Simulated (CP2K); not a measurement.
# B3LYP/6-31G(d) (spherical functions) run of GeSiH4F2 (SMILES F[SiH](F)[GeH3])

Aim: the vertical singlet–triplet gap of GeSiH4F2 at B3LYP/6-31G* (spherical functions), from 2 runs. 

The calculation is run with CP2K 2026.2.

2 further runs of the same task are left out: 1 that didn't finish, 1 set aside as unsound or not needed. Runs told in other sessions of the task aren't counted.

### Step 1. Starting point

The species is GeSiH4F2 (8 atoms), meant as a singlet with charge 0. As SMILES, `F[SiH](F)[GeH3]`. The coordinates come from a PBE0-D4/def2-TZVP relaxation.

Bond lengths: F1–Si2 1.592 Å, Si2–F3 1.592 Å, Si2–Ge4 2.377 Å, Si2–H5 1.481 Å, Ge4–H6 1.536 Å, Ge4–H7 1.534 Å, Ge4–H8 1.536 Å. Some angles: F1–Si2–F3 107.0°, F1–Si2–Ge4 109.5°, F3–Si2–Ge4 109.5°, F1–Si2–H5 107.4°, F3–Si2–H5 107.4°, Ge4–Si2–H5 115.8°, Si2–Ge4–H6 109.5°, Si2–Ge4–H7 110.3°, Si2–Ge4–H8 109.5°, H6–Ge4–H7 109.3°.

### Step 2. A single-point energy at B3LYP/6-31G(d) (spherical functions)

The input, job.inp:

```
&GLOBAL
 PROJECT_NAME job
 RUN_TYPE ENERGY
 PRINT_LEVEL MEDIUM
&END GLOBAL
&FORCE_EVAL
 METHOD QS
 &DFT
  BASIS_SET_FILE_NAME ./6_31gs.basis
  POTENTIAL_FILE_NAME POTENTIAL
  CHARGE 0
  MULTIPLICITY 1
  &QS
   METHOD GAPW
   EPS_DEFAULT 1.0E-10
  &END QS
  &MGRID
   CUTOFF 280
   REL_CUTOFF 50
   NGRIDS 4
  &END MGRID
  &POISSON
   PERIODIC NONE
   POISSON_SOLVER MULTIPOLE
  &END POISSON
  &SCF
   SCF_GUESS ATOMIC
   EPS_SCF 1.0E-07
   MAX_SCF 80
   ADDED_MOS 3
   &DIAGONALIZATION
    ALGORITHM STANDARD
   &END DIAGONALIZATION
   &MIXING
    METHOD DIRECT_P_MIXING
    ALPHA 0.4
   &END MIXING
  &END SCF
  &XC
   &XC_FUNCTIONAL
    &HYB_GGA_XC_B3LYP
    &END HYB_GGA_XC_B3LYP
   &END XC_FUNCTIONAL
   &HF
    FRACTION 0.2
    &SCREENING
     EPS_SCHWARZ 1.0E-10
     SCREEN_ON_INITIAL_P F
    &END SCREENING
    &INTERACTION_POTENTIAL
     POTENTIAL_TYPE COULOMB
    &END INTERACTION_POTENTIAL
    &MEMORY
     MAX_MEMORY 1050
    &END MEMORY
   &END HF
  &END XC
  &PRINT
   &MOMENTS
    PERIODIC F
    REFERENCE COM
    MAX_MOMENT 1
   &END MOMENTS
   &MO ON
    ENERGIES T
    OCCUPATION_NUMBERS T
    NDIGITS 6
    &EACH
     QS_SCF 0
    &END EACH
    ADD_LAST NUMERIC
   &END MO
   &LOWDIN ON
   &END LOWDIN
   &HIRSHFELD OFF
   &END HIRSHFELD
  &END PRINT
 &END DFT
 &SUBSYS
  &CELL
   ABC [angstrom] 11 9.8 9.4
   PERIODIC NONE
  &END CELL
  &COORD
   F      1.301800    -1.418600     1.197400
   Si     1.139900    -0.126600     0.280900
   F      1.983100    -0.386400    -1.044700
   Ge    -1.151500     0.164400    -0.281300
   H      1.776500     1.004200     0.994900
   H     -1.970000     0.389600     0.998800
   H     -1.682300    -1.076600    -1.011200
   H     -1.305500     1.392900    -1.190400
  &END COORD
  &TOPOLOGY
   &CENTER_COORDINATES
   &END CENTER_COORDINATES
  &END TOPOLOGY
  &KIND F
   BASIS_SET 6-31Gs
   POTENTIAL ALL
   LEBEDEV_GRID 194
   RADIAL_GRID 100
  &END KIND
  &KIND Si
   BASIS_SET 6-31Gs
   POTENTIAL ALL
   LEBEDEV_GRID 194
   RADIAL_GRID 100
  &END KIND
  &KIND Ge
   BASIS_SET 6-31Gs
   POTENTIAL ALL
   LEBEDEV_GRID 194
   RADIAL_GRID 100
  &END KIND
  &KIND H
   BASIS_SET 6-31Gs
   POTENTIAL ALL
   LEBEDEV_GRID 194
   RADIAL_GRID 100
  &END KIND
 &END SUBSYS
&END FORCE_EVAL
```

On the command line:

```
$ OMP_NUM_THREADS=1 cp2k.psmp job.inp > job.out
```

Output, cut to the lines that bear on the results:

```text
CP2K| version string:                                       CP2K version 2026.2
[...]
 GLOBAL| Method name                                                        CP2K
[...]
 GLOBAL| Run type                                                         ENERGY
[...]
 DFT| Spin restricted Kohn-Sham (RKS) calculation                            RKS
 DFT| Multiplicity                                                             1
[...]
 DFT| Charge                                                                   0
[...]
 FUNCTIONAL| HYB_GGA_XC_B3LYP:
[...]
 QS| Method:                                                                GAPW
[...]
 QS| Density cutoff [a.u.]:                                                140.0
[...]
 QS| Relative density cutoff [a.u.]:                                        25.0
[...]
                             - Atoms:                                          8
[...]
                             - Spherical basis functions:                     86
[...]
 Number of electrons:                                                         68
[...]
     1 P_Mix/Diag. 0.40E+00    7.6     0.54445057     -2568.7864562001 -2.57E+03
[...]
    13 DIIS/Diag.  0.95E-07    1.6     0.00000006     -2568.4552873419 -5.46E-12
  *** SCF run converged in    13 steps ***
[...]
  Overlap energy of the core charge distribution:               0.00001560846232
  Self energy of the core charge distribution:               -875.36439129508165
  Core Hamiltonian energy:                                  -1872.65775216595011
  Hartree energy:                                             198.38133655892020
  Exchange-correlation energy:                                -22.93712241653865
  Hartree-Fock Exchange energy:                               -23.87679408046851
[...]
                     Mulliken Population Analysis
 #  Atom  Element  Kind  Atomic population                           Net charge
       1     F        1          9.385172                             -0.385172
       2     Si       2         12.972410                              1.027590
       3     F        1          9.385298                             -0.385298
       4     Ge       3         32.285139                             -0.285139
       5     H        4          1.113640                             -0.113640
       6     H        4          0.956570                              0.043430
       7     H        4          0.945711                              0.054289
       8     H        4          0.956062                              0.043938
 # Total charge                             68.000000                 -0.000000
[...]
  Dipole moment [Debye]
    X= -0.9537323E+00 Y=  0.1123202E+01 Z=  0.2299552E+00  Total=      1.4913308
 ENERGY| Total FORCE_EVAL ( QS ) energy [hartree]          -2568.455287341922940
[...]
```

Wall time 28 s (1 thread of Intel Xeon 6975P-C (Granite Rapids), shared host); peak memory 0.67 GiB.

### Step 3. The triplet at the same level

The input, qs.inp:

```
&GLOBAL
   PROJECT qs
   RUN_TYPE ENERGY
   PRINT_LEVEL MEDIUM
&END GLOBAL

&FORCE_EVAL
   METHOD QS
   &DFT
      BASIS_SET_FILE_NAME ./6_31gs.basis
      POTENTIAL_FILE_NAME POTENTIAL
      MULTIPLICITY 3
      SPIN_POLARIZED T
      # Quickstep
      &QS
         METHOD GAPW
         EPS_DEFAULT 1.0E-10
      &END QS
      &MGRID
         CUTOFF 280
         REL_CUTOFF 50
         NGRIDS 4
      &END MGRID
      &POISSON
         PERIODIC NONE
         POISSON_SOLVER MULTIPOLE
      &END POISSON
      &SCF
         SCF_GUESS ATOMIC
         EPS_SCF 1.0E-07
         MAX_SCF 150
         ADDED_MOS 10
         &DIAGONALIZATION
            ALGORITHM STANDARD
         &END DIAGONALIZATION
         &MIXING
            METHOD DIRECT_P_MIXING
            ALPHA 0.4
         &END MIXING
      &END SCF
      &XC
         &XC_FUNCTIONAL
            &HYB_GGA_XC_B3LYP
            &END HYB_GGA_XC_B3LYP
         &END XC_FUNCTIONAL
         &HF
            FRACTION 0.2
            &SCREENING
               EPS_SCHWARZ 1.0E-10
            &END SCREENING
            &MEMORY
               MAX_MEMORY 1050
            &END MEMORY
         &END HF
      &END XC
      &PRINT
         &MOMENTS
            PERIODIC F
            REFERENCE COM
            MAX_MOMENT 1
         &END MOMENTS
         &MO ON
            ENERGIES T
            OCCUPATION_NUMBERS T
            NDIGITS 6
            &EACH
               QS_SCF 0
            &END EACH
            ADD_LAST NUMERIC
         &END MO
         &LOWDIN ON
         &END LOWDIN
         &HIRSHFELD OFF
         &END HIRSHFELD
      &END PRINT
   &END DFT
   &SUBSYS
      &CELL
         ABC 11 9.8 9.4
         PERIODIC NONE
      &END CELL
      &COORD
         F      6.795250     3.494250     5.893900
         Si     6.633350     4.786250     4.977400
         F      7.476550     4.526450     3.651800
         Ge     4.341950     5.077250     4.415200
         H      7.269950     5.917050     5.691400
         H      3.523450     5.302450     5.695300
         H      3.811150     3.836250     3.685300
         H      4.187950     6.305750     3.506100
      &END COORD
      &KIND F
         BASIS_SET 6-31Gs
         POTENTIAL ALL
         LEBEDEV_GRID 194
         RADIAL_GRID 100
      &END KIND
      &KIND Si
         BASIS_SET 6-31Gs
         POTENTIAL ALL
         LEBEDEV_GRID 194
         RADIAL_GRID 100
      &END KIND
      &KIND Ge
         BASIS_SET 6-31Gs
         POTENTIAL ALL
         LEBEDEV_GRID 194
         RADIAL_GRID 100
      &END KIND
      &KIND H
         BASIS_SET 6-31Gs
         POTENTIAL ALL
         LEBEDEV_GRID 194
         RADIAL_GRID 100
      &END KIND
   &END SUBSYS
&END FORCE_EVAL
```

On the command line:

```
$ OMP_NUM_THREADS=1 cp2k.psmp -i qs.inp -o qs.out
```

Output, cut to the lines that bear on the results:

```text
CP2K| version string:                                       CP2K version 2026.2
[...]
 GLOBAL| Method name                                                        CP2K
[...]
 GLOBAL| Run type                                                         ENERGY
[...]
 DFT| Spin unrestricted (spin-polarized) Kohn-Sham calculation               UKS
 DFT| Multiplicity                                                             3
[...]
 DFT| Charge                                                                   0
[...]
 FUNCTIONAL| HYB_GGA_XC_B3LYP:
[...]
 QS| Method:                                                                GAPW
[...]
 QS| Density cutoff [a.u.]:                                                140.0
[...]
 QS| Relative density cutoff [a.u.]:                                        25.0
[...]
                             - Atoms:                                          8
[...]
                             - Spherical basis functions:                     86
[...]
 Number of electrons:                                                         35
[...]
     1 P_Mix/Diag. 0.40E+00    8.6     0.29262165     -2568.8224486896 -2.57E+03
[...]
    86 DIIS/Diag.  0.25E-07    2.7     0.00000010     -2568.2162448569  9.09E-13
  *** SCF run converged in    86 steps ***
[...]
  Overlap energy of the core charge distribution:               0.00001560846232
  Self energy of the core charge distribution:               -875.36439129508165
  Core Hamiltonian energy:                                  -1872.63967643476371
  Hartree energy:                                             198.54857845779512
  Exchange-correlation energy:                                -22.89835556566448
  Hartree-Fock Exchange energy:                               -23.85593132209570
[...]
  Ideal and single determinant S**2 :                    2.000000       2.002704
[...]
  Dipole moment [Debye]
    X= -0.1751663E+01 Y=  0.1243197E+01 Z=  0.3772466E-01  Total=      2.1483214
 ENERGY| Total FORCE_EVAL ( QS ) energy [hartree]          -2568.216244856946105
[...]
```

It took 4 min on 1 thread of Intel Xeon 6975P-C (Granite Rapids), shared host; peak memory 0.8 GiB.

### Step 4. What came out

Level: B3LYP/6-31G* (spherical functions).

```
                                        quantity           value
                           singlet: total energy  -2568.45529 Eh
                          singlet: dipole moment          1.49 D
                            singlet: HOMO energy        -8.12 eV
                            singlet: LUMO energy         0.02 eV
                          singlet: HOMO–LUMO gap         8.14 eV
                           triplet: total energy  -2568.21624 Eh
                          triplet: dipole moment          2.15 D
     triplet: HOMO energy (highest over α and β)        -1.93 eV
                                   triplet: ⟨S²⟩           2.003
vertical energy of the triplet above the singlet        6.505 eV
```

In words: At this shape the triplet lies 6.50 eV (628 kJ/mol) above the singlet.
